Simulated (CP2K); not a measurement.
**C4H5B (SMILES BC(=C)C#C) at GFN2-xTB**

Aim: the vertical electron affinity of C4H5B at GFN2-xTB, from 2 runs. 

The results are computed with CP2K 2026.2.

3 further runs of the same task are left out: 1 that didn't finish, 2 set aside as unsound or not needed.

## 1. Starting point

The species is C4H5B (10 atoms), meant as a singlet with charge 0. SMILES: `BC(=C)C#C`. Geometry: relaxed at GFN2-xTB.

Bond lengths: B1–C2 1.552 Å, C2–C3 1.346 Å, C2–C4 1.421 Å, C4–C5 1.201 Å, B1–H6 1.169 Å, B1–H7 1.169 Å, C3–H8 1.077 Å, C3–H9 1.080 Å, C5–H10 1.049 Å. Some angles: B1–C2–C3 122.6°, B1–C2–C4 118.9°, C3–C2–C4 118.6°, C2–C4–C5 178.6°, C2–B1–H6 119.1°, C2–B1–H7 120.4°, C2–C3–H8 121.0°, C2–C3–H9 122.4°, C4–C5–H10 179.1°, H6–B1–H7 120.5°.

## 2. Energy and gradient at GFN2-xTB

The input, mol.inp:

```
&FORCE_EVAL
   METHOD Quickstep
   &DFT
      # Quickstep
      &QS
         METHOD XTB
         EPS_DEFAULT 1.0E-10
         &XTB
            GFN_TYPE TBLITE
            &TBLITE
               METHOD GFN2
            &END TBLITE
            CHECK_ATOMIC_CHARGES F
         &END XTB
      &END QS
      &POISSON
         PERIODIC NONE
         POISSON_SOLVER ANALYTIC
      &END POISSON
      &SCF
         SCF_GUESS ATOMIC
         EPS_SCF 1.0E-06
         MAX_SCF 150
         ADDED_MOS 4
         &DIAGONALIZATION
            ALGORITHM STANDARD
         &END DIAGONALIZATION
         &MIXING
            METHOD DIRECT_P_MIXING
            ALPHA 0.4
         &END MIXING
         &SMEAR ON
            METHOD FERMI_DIRAC
            ELECTRONIC_TEMPERATURE [K] 300
         &END SMEAR
      &END SCF
      &PRINT
         &MOMENTS
            PERIODIC F
            REFERENCE COM
            MAX_MOMENT 1
         &END MOMENTS
         &MO ON
            ENERGIES T
            OCCUPATION_NUMBERS T
            NDIGITS 6
            &EACH
               QS_SCF 0
            &END EACH
            ADD_LAST NUMERIC
         &END MO
         &HIRSHFELD OFF
         &END HIRSHFELD
      &END PRINT
   &END DFT
   # structure
   &SUBSYS
      # vacuum box
      &CELL
         ABC 17.3 13.2 16
         PERIODIC NONE
      &END CELL
      &COORD
         B     -1.555690     0.010560    -0.490660
         C     -0.159610    -0.052180     0.184100
         C      0.002480    -0.344330     1.487600
         C      0.994500     0.209740    -0.602350
         C      1.955050     0.422310    -1.291210
         H     -2.507830    -0.204710     0.152370
         H     -1.652790     0.269160    -1.626360
         H     -0.845260    -0.548550     2.120420
         H      0.975490    -0.385570     1.954920
         H      2.793650     0.623570    -1.888830
      &END COORD
      &TOPOLOGY
         &CENTER_COORDINATES
         &END CENTER_COORDINATES
      &END TOPOLOGY
   &END SUBSYS
   # extra output
   &PRINT
      &FORCES ON
      &END FORCES
   &END PRINT
&END FORCE_EVAL
&GLOBAL
   PROJECT mol
   RUN_TYPE ENERGY_FORCE
   PRINT_LEVEL MEDIUM
&END GLOBAL
```

Started as:

```console
$ OMP_NUM_THREADS=1 cp2k.psmp -i mol.inp > mol.out 2>&1
```

Log:

```text
CP2K| version string:                                       CP2K version 2026.2
[...]
 GLOBAL| Method name                                                        CP2K
[...]
 GLOBAL| Run type                                                   ENERGY_FORCE
[...]
                             - Atoms:                                         10
[...]
                             - Spherical basis functions:                     25
[...]
 Number of electrons:                                                         24
[...]
  *** SCF run converged in    18 steps ***
[...]
  Fermi energy:                                                -0.32104531658810
[...]
 TB_DIPOLE| Moment [Debye]         -0.08117436      -0.12224166       0.52053123
 TB_DIPOLE| Derivative [a.u.]       0.00000000       0.00000000       0.00000000
[...]
 ENERGY| Total FORCE_EVAL ( QS ) energy [hartree]            -12.223962070241607
 FORCES| Atomic forces [hartree/bohr]
 FORCES|   Atom     x               y               z               |f|
 FORCES|      1 -2.11555780E-05 -3.45322957E-05 -3.31092325E-05   5.23092650E-05
 FORCES|      2 -4.92789751E-05  1.05212110E-04 -1.44334006E-04   1.85284405E-04
 FORCES|      3 -9.71439266E-05  8.05489031E-05  1.96633124E-04   2.33644289E-04
 FORCES|      4  2.87891766E-04 -3.46641508E-04 -1.53039502E-04   4.75881385E-04
 FORCES|      5 -2.66035077E-04  4.50867687E-04  2.83961885E-04   5.95559137E-04
 FORCES|      6  4.39933737E-06  4.09154891E-06  1.11625622E-05   1.26766611E-05
 FORCES|      7 -1.83402851E-05  1.94878124E-06  5.67926731E-05   5.97124068E-05
 FORCES|      8  1.11918755E-04 -1.02484466E-05 -1.09401356E-04   1.56842262E-04
 FORCES|      9  1.78638674E-05 -3.36592455E-05 -7.04869042E-05   8.01278118E-05
 FORCES|     10  2.98801153E-05 -2.17587535E-04 -3.81792445E-05   2.22923330E-04
 FORCES| Sum     1.25872484E-16  1.27664806E-17 -3.04599824E-16
 FORCES| Total atomic force                                       3.29830135E-16
[...]
```

Run time: 0.26 s. Hardware: 1 thread of Arm Neoverse V1, shared host.

## 3. The doublet anion

The input, mol.inp:

```
&global
  project mol
  run_type ENERGY_FORCE
  print_level MEDIUM
&end global

&force_eval
  method Quickstep
  &dft
    charge -1
    multiplicity 2
    unrestricted_kohn_sham T
    ! Quickstep
    &qs
      method XTB
      eps_default 1.0E-10
      &xtb
        gfn_type TBLITE
        &tblite
          method GFN2
        &end tblite
        check_atomic_charges F
      &end xtb
    &end qs
    &poisson
      periodic NONE
      poisson_solver ANALYTIC
    &end poisson
    ! self-consistent field
    &scf
      scf_guess ATOMIC
      eps_scf 1.0E-06
      max_scf 150
      added_mos 8
      &diagonalization
        algorithm STANDARD
      &end diagonalization
      &mixing
        method DIRECT_P_MIXING
        alpha 0.4
      &end mixing
      &smear ON
        method FERMI_DIRAC
        electronic_temperature [K] 300
      &end smear
    &end scf
    ! extra output
    &print
      &moments
        periodic F
        reference COM
        max_moment 1
      &end moments
      &mo ON
        energies T
        occupation_numbers T
        ndigits 6
        &each
          qs_scf 0
        &end each
        add_last NUMERIC
      &end mo
      &hirshfeld OFF
      &end hirshfeld
    &end print
  &end dft
  ! atoms, cell and kinds
  &subsys
    ! box in angstrom
    &cell
      abc [angstrom] 17.3 13.2 16
      periodic NONE
    &end cell
    &coord
      B     -1.555690     0.010560    -0.490660
      C     -0.159610    -0.052180     0.184100
      C      0.002480    -0.344330     1.487600
      C      0.994500     0.209740    -0.602350
      C      1.955050     0.422310    -1.291210
      H     -2.507830    -0.204710     0.152370
      H     -1.652790     0.269160    -1.626360
      H     -0.845260    -0.548550     2.120420
      H      0.975490    -0.385570     1.954920
      H      2.793650     0.623570    -1.888830
    &end coord
    &topology
      &center_coordinates
      &end center_coordinates
    &end topology
  &end subsys
  &print
    &forces ON
    &end forces
  &end print
&end force_eval
```

Started as:

```console
$ OMP_NUM_THREADS=1 cp2k.psmp -i mol.inp > mol.out 2>&1
```

Log:

```text
CP2K| version string:                                       CP2K version 2026.2
[...]
 GLOBAL| Method name                                                        CP2K
[...]
 GLOBAL| Run type                                                   ENERGY_FORCE
[...]
                             - Atoms:                                         10
[...]
                             - Spherical basis functions:                     25
[...]
 Number of electrons:                                                         13
[...]
  *** SCF run converged in    19 steps ***
[...]
  Fermi energy:                                                -0.03035295306149
[...]
 TB_DIPOLE| Moment [Debye]          2.12030140       0.19796434      -0.22970212
 TB_DIPOLE| Derivative [a.u.]       0.00000000       0.00000000       0.00000000
[...]
 ENERGY| Total FORCE_EVAL ( QS ) energy [hartree]            -12.386627966176253
 FORCES| Atomic forces [hartree/bohr]
 FORCES|   Atom     x               y               z               |f|
 FORCES|      1  3.22869436E-02 -1.80696407E-04  1.01104318E-02   3.38334185E-02
 FORCES|      2 -2.24585326E-02  1.16729348E-02 -5.63240179E-02   6.17498023E-02
 FORCES|      3  9.51386904E-03 -8.84059705E-03  4.10028242E-02   4.30104807E-02
 FORCES|      4 -2.27881384E-02 -4.96387573E-03  1.43623851E-02   2.73900971E-02
 FORCES|      5  1.22188367E-02  2.68212695E-03 -7.92013131E-03   1.48061560E-02
 FORCES|      6 -1.05818808E-02 -1.81444621E-03  4.69933472E-03   1.17197339E-02
 FORCES|      7 -3.17990701E-03  2.53662346E-03 -1.17933282E-02   1.24751295E-02
 FORCES|      8 -1.47498074E-03 -8.39469644E-04  3.14172811E-03   3.57081685E-03
 FORCES|      9  4.13806036E-03 -8.39717999E-04  4.70806857E-03   6.32412678E-03
 FORCES|     10  2.32572984E-03  5.87117867E-04 -1.98729517E-03   3.11497492E-03
 FORCES| Sum    -7.67615138E-17  4.78133158E-17 -1.44849410E-16
 FORCES| Total atomic force                                       1.70762393E-16
[...]
```

It took 0.3 s on 1 thread of Arm Neoverse V1, shared host.

## 4. Results

At GFN2-xTB:

| quantity | value |
| --- | --- |
| singlet C4H5B: total energy | -12.22396 Eh |
| singlet C4H5B: dipole moment (from atomic charges alone) | 0.54 D |
| singlet C4H5B: HOMO energy | -10.73 eV |
| singlet C4H5B: LUMO energy | -7.84 eV |
| singlet C4H5B: HOMO–LUMO gap | 2.89 eV |
| singlet C4H5B: largest force on an atom | 0.031 eV/Å |
| doublet anion: total energy | -12.38663 Eh |
| doublet anion: HOMO energy (highest over α and β) | -1.07 eV |
| doublet anion: LUMO energy (lowest over α and β) | -0.58 eV |
| doublet anion: largest force on an atom | 3.175 eV/Å |
| vertical electron affinity (to the doublet anion) | 4.426 eV |

**Reading.** At fixed nuclei the extra electron is bound by 4.43 eV (427 kJ/mol). A minimal valence basis can't be trusted even for the sign of an electron affinity. No empirical shift is applied, and without it xTB methods put this difference several eV too high. The dipole (singlet C4H5B) comes from point charges on the atoms alone, without atomic dipoles, so it is partial.
